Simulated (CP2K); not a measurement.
# PBE/TZV2P-MOLOPT-PBE-GTH (core potential) run of HfHCl3O (SMILES Cl[Hf](Cl)(Cl)O), part 2 of 2

CP2K 2026.2.

## (3) The distorted shape

Contents of gas.inp:

```
&GLOBAL
  PROJECT gas
  RUN_TYPE ENERGY
  PRINT_LEVEL MEDIUM
&END GLOBAL

&FORCE_EVAL
  METHOD QUICKSTEP
  &DFT
    BASIS_SET_FILE_NAME BASIS_MOLOPT_UZH
    POTENTIAL_FILE_NAME POTENTIAL_UZH
    CHARGE 0
    MULTIPLICITY 1
    &QS
      METHOD GPW
      EPS_DEFAULT 1.0E-10
    &END QS
    ! plane-wave cutoff in Ry
    &MGRID
      CUTOFF 400
      REL_CUTOFF 50
      NGRIDS 4
    &END MGRID
    &POISSON
      PERIODIC NONE
      POISSON_SOLVER MULTIPOLE
    &END POISSON
    &SCF
      SCF_GUESS ATOMIC
      EPS_SCF 1.0E-06
      MAX_SCF 80
      ADDED_MOS 10
      &DIAGONALIZATION
        ALGORITHM STANDARD
      &END DIAGONALIZATION
      &MIXING
        METHOD BROYDEN_MIXING
        ALPHA 0.2
        NBUFFER 8
      &END MIXING
    &END SCF
    &XC
      &XC_FUNCTIONAL PBE
      &END XC_FUNCTIONAL
    &END XC
    ! extra output
    &PRINT
      &MOMENTS
        PERIODIC F
        REFERENCE COM
        MAX_MOMENT 1
      &END MOMENTS
      &MO ON
        ENERGIES T
        OCCUPATION_NUMBERS T
        NDIGITS 6
        &EACH
          QS_SCF 0
        &END EACH
        ADD_LAST NUMERIC
      &END MO
      &HIRSHFELD OFF
      &END HIRSHFELD
    &END PRINT
  &END DFT
  &SUBSYS
    &CELL
      ABC [angstrom] 10.4 11.1 10.8
      PERIODIC NONE
    &END CELL
    &COORD
      SCALED T
      Cl   0.64903029   0.48710892   0.32242213
      Hf   0.54955240   0.46126351   0.55053620
      Cl   0.33421298   0.40280946   0.53614546
      Cl   0.66578702   0.31580586   0.65980009
      O    0.55983221   0.60923649   0.63492694
      H    0.56505913   0.68419414   0.67757787
    &END COORD
    &KIND Cl
      BASIS_SET TZV2P-MOLOPT-PBE-GTH-q7
      POTENTIAL GTH-PBE-q7
    &END KIND
    &KIND Hf
      BASIS_SET TZV2P-MOLOPT-PBE-GTH-q12
      POTENTIAL GTH-PBE-q12
    &END KIND
    &KIND O
      BASIS_SET TZV2P-MOLOPT-PBE-GTH-q6
      POTENTIAL GTH-PBE-q6
    &END KIND
    &KIND H
      BASIS_SET TZV2P-MOLOPT-PBE-GTH-q1
      POTENTIAL GTH-PBE-q1
    &END KIND
  &END SUBSYS
&END FORCE_EVAL
```

Started as:

```
OMP_NUM_THREADS=1 cp2k.psmp gas.inp > gas.out
```

Log:

```text
CP2K| version string:                                       CP2K version 2026.2
 CP2K| Input file name                                                   gas.inp

 GLOBAL| Basis set file name                                    BASIS_MOLOPT_UZH
 GLOBAL| Potential file name                                       POTENTIAL_UZH
 GLOBAL| Coordinate file name                                      __STD_INPUT__
 GLOBAL| Method name                                                        CP2K
 GLOBAL| Project name                                                        gas
 GLOBAL| Run type                                                         ENERGY
 GLOBAL| FFT library                                                       FFTW3
 GLOBAL| Diagonalization library                                       ScaLAPACK
 GLOBAL| Global print level                                               MEDIUM
 GLOBAL| Total number of message passing processes                             1
 GLOBAL| Number of threads for this process                                    1
 GLOBAL| CPU model name                     Intel(R) Xeon(R) Processor @ 2.70GHz

 CELL| Volume [angstrom^3]:                                          1246.752000
 CELL| Vector a [angstrom]:      10.400     0.000     0.000   |a| =    10.400000
 CELL| Vector b [angstrom]:       0.000    11.100     0.000   |b| =    11.100000
 CELL| Vector c [angstrom]:       0.000     0.000    10.800   |c| =    10.800000
 CELL| Angle (b,c), alpha [degree]:                                    90.000000
 CELL| Angle (a,c), beta  [degree]:                                    90.000000
 CELL| Angle (a,b), gamma [degree]:                                    90.000000
 CELL| Numerically orthorhombic:                                             YES
 CELL| Periodicity                                                          NONE

 GENERATE|  Preliminary Number of Bonds generated:                             0
 GENERATE|  Achieved consistency in connectivity generation.

 PW_GRID| Information for grid number                                          1
 PW_GRID| Cutoff [a.u.]                                                     25.8
 PW_GRID| spherical cutoff:                                                   NO
 PW_GRID|   Bounds   1              0      49                Points:          50
 PW_GRID|   Bounds   2              0      49                Points:          50
 PW_GRID|   Bounds   3              0      49                Points:          50
 PW_GRID| Volume element (a.u.^3)  0.6731E-01     Volume (a.u.^3)      8413.4996
 PW_GRID| Grid span                                                    HALFSPACE

 DFT| Spin restricted Kohn-Sham (RKS) calculation                            RKS
 DFT| Multiplicity                                                             1
 DFT| Number of spin states                                                    1
 DFT| Charge                                                                   0
 DFT| Self-interaction correction (SIC)                                       NO
 DFT| Cutoffs: density                                              1.000000E-10
 DFT|          gradient                                             1.000000E-10
 DFT|          tau                                                  1.000000E-10
 DFT|          cutoff_smoothing_range                               0.000000E+00
 DFT| XC density smoothing                                                  NONE
 DFT| XC derivatives                                                          PW

 FUNCTIONAL| PBE:

 QS| Method:                                                                 GPW
 QS| Density plane wave grid type                        NON-SPHERICAL FULLSPACE
 QS| Number of grid levels:                                                    4
 QS| Density cutoff [a.u.]:                                                200.0
 QS| Multi grid cutoff [a.u.]: 1) grid level                               200.0
 QS|                           2) grid level                                66.7
 QS|                           3) grid level                                22.2
 QS|                           4) grid level                                 7.4
 QS| Grid level progression factor:                                          3.0
 QS| Relative density cutoff [a.u.]:                                        25.0
 QS| Interaction thresholds: eps_pgf_orb:                                1.0E-05
 QS|                         eps_filter_matrix:                          0.0E+00
 QS|                         eps_core_charge:                            1.0E-12
 QS|                         eps_rho_gspace:                             1.0E-10
 QS|                         eps_rho_rspace:                             1.0E-10
 QS|                         eps_gvg_rspace:                             1.0E-05
 QS|                         eps_ppl:                                    1.0E-02
 QS|                         eps_ppnl:                                   1.0E-07

 ATOMIC KIND INFORMATION

  1. Atomic kind: Cl                                    Number of atoms:       3

     Orbital Basis Set                                   TZV2P-MOLOPT-PBE-GTH-q7

       Number of orbital shell sets:                                           1
       Number of orbital shells:                                               9
       Number of primitive Cartesian functions:                                4
[... 174 lines left out ...]
                  Iteration          Convergence                     Energy [au]
[... 8 lines left out ...]
                                        Band Energy ::           -2.980459630123
[... 1 line left out ...]
                                   Potential Energy ::          -20.336817771779
[... 2 lines left out ...]
                                          XC Energy ::           -2.740744659353
[... 1 line left out ...]
                       Total Pseudopotential Energy ::          -30.289780942398
[... 1 line left out ...]
                    Nonlocal Pseudopotential Energy ::            3.128531142726
[... 31 lines left out ...]
 Energy components [Hartree]           Total Energy ::          -48.777466522298
[... 1 line left out ...]
                                     Kinetic Energy ::           15.566054885405
[... 2 lines left out ...]
                                        Core Energy ::          -80.761490571923
[... 1 line left out ...]
                                     Coulomb Energy ::           37.679901436321
[... 1 line left out ...]
                       Local Pseudopotential Energy ::          -85.607269058790
[... 25 lines left out ...]
                  Iteration          Convergence                     Energy [au]
[... 9 lines left out ...]
                                        Band Energy ::           -3.002138986156
[... 1 line left out ...]
                                   Potential Energy ::          -27.419211473050
[... 2 lines left out ...]
                                          XC Energy ::           -3.153998435017
[... 1 line left out ...]
                       Total Pseudopotential Energy ::          -37.934831757073
[... 1 line left out ...]
                    Nonlocal Pseudopotential Energy ::            1.308756141743
[... 27 lines left out ...]
 Energy components [Hartree]           Total Energy ::           -0.424114007691
[... 1 line left out ...]
                                     Kinetic Energy ::            0.462903625467
[... 2 lines left out ...]
                                        Core Energy ::           -0.479182004469
[... 1 line left out ...]
                                     Coulomb Energy ::            0.299515837225
[... 1 line left out ...]
                       Local Pseudopotential Energy ::           -0.960851778720
[... 21 lines left out ...]
  Step     Update method      Time    Convergence         Total energy    Change
[... 3 lines left out ...]
  Decoupling Energy:                                               0.0000405916
[... 3 lines left out ...]
  Decoupling Energy:                                               0.0000839526
[... 3 lines left out ...]
  Decoupling Energy:                                               0.0001920714
[... 3 lines left out ...]
  Decoupling Energy:                                               0.0002756244
[... 3 lines left out ...]
  Decoupling Energy:                                               0.0003572507
[... 3 lines left out ...]
  Decoupling Energy:                                               0.0003681029
[... 3 lines left out ...]
  Decoupling Energy:                                               0.0003665551
[... 3 lines left out ...]
  Decoupling Energy:                                               0.0003654248
[... 3 lines left out ...]
  Decoupling Energy:                                               0.0003653772
[... 3 lines left out ...]
  Decoupling Energy:                                               0.0003654119
[... 3 lines left out ...]
  Decoupling Energy:                                               0.0003654502
[... 3 lines left out ...]
  Decoupling Energy:                                               0.0003654462
[... 2 lines left out ...]
  *** SCF run converged in    24 steps ***

  Electronic density on regular grids:        -39.9999999987        0.0000000013
  Core density on regular grids:               39.9999999965       -0.0000000035
  Total charge density on r-space grids:       -0.0000000022
  Total charge density g-space grids:          -0.0000000022

  Overlap energy of the core charge distribution:               0.00000017649733
  Self energy of the core charge distribution:               -216.45644071667940
  Core Hamiltonian energy:                                     50.56410927949465
  Hartree energy:                                              73.38398851415410
  Exchange-correlation energy:                                -18.59553765493330

  Total energy:                                              -111.10388040146660

 MO| EIGENVALUES AND OCCUPATION NUMBERS
 MO|
 MO|  Index      Eigenvalue [a.u.]        Eigenvalue [eV]             Occupation
 MO|      1              -2.497049             -67.948165               2.000000
 MO|      2              -1.382975             -37.632655               2.000000
 MO|      3              -1.375652             -37.433386               2.000000
[... 26 lines of this table left out ...]
 MO|     30               0.101379               2.758665               0.000000
 MO| Sum:                                                              40.000000
 MO| E(Fermi):           -0.266454 a.u.         -7.250584 eV
 MO| Band gap:            0.162615 a.u.          4.424977 eV

 !-----------------------------------------------------------------------------!
                     Mulliken Population Analysis

 #  Atom  Element  Kind  Atomic population                           Net charge
       1     Cl       1          7.428197                             -0.428197
       2     Hf       2         10.438860                              1.561140
       3     Cl       1          7.373578                             -0.373578
       4     Cl       1          7.378933                             -0.378933
       5     O        3          6.548676                             -0.548676
       6     H        4          0.831756                              0.168244
 # Total charge                             40.000000                  0.000000

 !-----------------------------------------------------------------------------!

 ELECTRIC/MAGNETIC MOMENTS
  Reference Point [Bohr]             10.81302385      9.41688672     11.01647993
  Charges
    Electronic=    -40.00000000    Core=    40.00000000    Total=     0.00000000
  Dipoles are based on the traditional operator.
  Dipole moment [Debye]
    X= -0.6266350E+00 Y=  0.2197358E+01 Z=  0.3135732E+01  Total=      3.8799318

 ENERGY| Total FORCE_EVAL ( QS ) energy [hartree]           -111.103880401466597

 MEMORY| Estimated peak process memory [MiB]                                1684

 -------------------------------------------------------------------------------
 ----                             MULTIGRID INFO                            ----
 -------------------------------------------------------------------------------
 count for grid        1:          48158          cutoff [a.u.]          200.00
 count for grid        2:          41863          cutoff [a.u.]           66.67
 count for grid        3:          20303          cutoff [a.u.]           22.22
 count for grid        4:           7697          cutoff [a.u.]            7.41
 total gridlevel count  :         118021

 -------------------------------------------------------------------------------
 -                                                                             -
 -                                T I M I N G                                  -
 -                                                                             -
 -------------------------------------------------------------------------------
 SUBROUTINE                       CALLS  ASD         SELF TIME        TOTAL TIME
                                MAXIMUM       AVERAGE  MAXIMUM  AVERAGE  MAXIMUM
 CP2K                                 1  1.0    0.062    0.062   97.010   97.010
 qs_energies                          1  2.0    0.000    0.000   96.152   96.152
 scf_env_do_scf                       1  3.0    0.000    0.000   94.803   94.803
 scf_env_do_scf_inner_loop           24  4.0    0.004    0.004   94.803   94.803
 qs_ks_update_qs_env                 24  5.0    0.001    0.001   64.648   64.648
 rebuild_ks_matrix                   24  6.0    0.000    0.000   64.642   64.642
 qs_ks_build_kohn_sham_matrix        24  7.0    0.008    0.008   64.642   64.642
 fft_wrap_pw1pw2                    437 10.1    0.017    0.017   52.847   52.847
 fft_wrap_pw1pw2_200                290 11.4    3.533    3.533   51.528   51.528
 qs_vxc_create                       24  8.0    0.001    0.001   47.608   47.608
 xc_vxc_pw_create                    24  9.0    0.631    0.631   47.607   47.607
 xc_pw_derive                       144 11.0    0.007    0.007   30.886   30.886
 xc_rho_set_and_dset_create          24 10.0    0.661    0.661   24.708   24.708
 fft3d_s                            438 12.1   24.655   24.655   24.669   24.669
 xc_pw_divergence                    24 10.0    0.003    0.003   21.790   21.790
 -------------------------------------------------------------------------------

 -------------------------------------------------------------------------------
```

Run time: 98 s. Hardware: 1 thread of Intel Xeon at 2.70GHz, shared host; peak memory 1.7 GiB.

## (4) Results

The summary covers parts 1 to 2.

Level: PBE/TZV2P-MOLOPT-PBE-GTH (core potential).

| quantity | value |
| --- | --- |
| first shape: total energy | -111.12753 Eh |
| first shape: dipole moment | 2.84 D |
| first shape: HOMO energy | -7.93 eV |
| first shape: LUMO energy | -2.27 eV |
| first shape: HOMO–LUMO gap | 5.67 eV |
| distorted shape: total energy | -111.10388 Eh |
| distorted shape: dipole moment | 3.88 D |
| distorted shape: HOMO energy | -7.25 eV |
| distorted shape: LUMO energy | -2.83 eV |
| distorted shape: HOMO–LUMO gap | 4.42 eV |
| energy change with the Cl1–Hf2 bond stretched from 2.337 to 2.687 Å | 0.644 eV |

In words: With the Cl1–Hf2 bond stretched from 2.337 to 2.687 Å the energy rises by 0.64 eV (14.8 kcal/mol). The first shape isn't relaxed at this level, so the change isn't measured from a minimum.
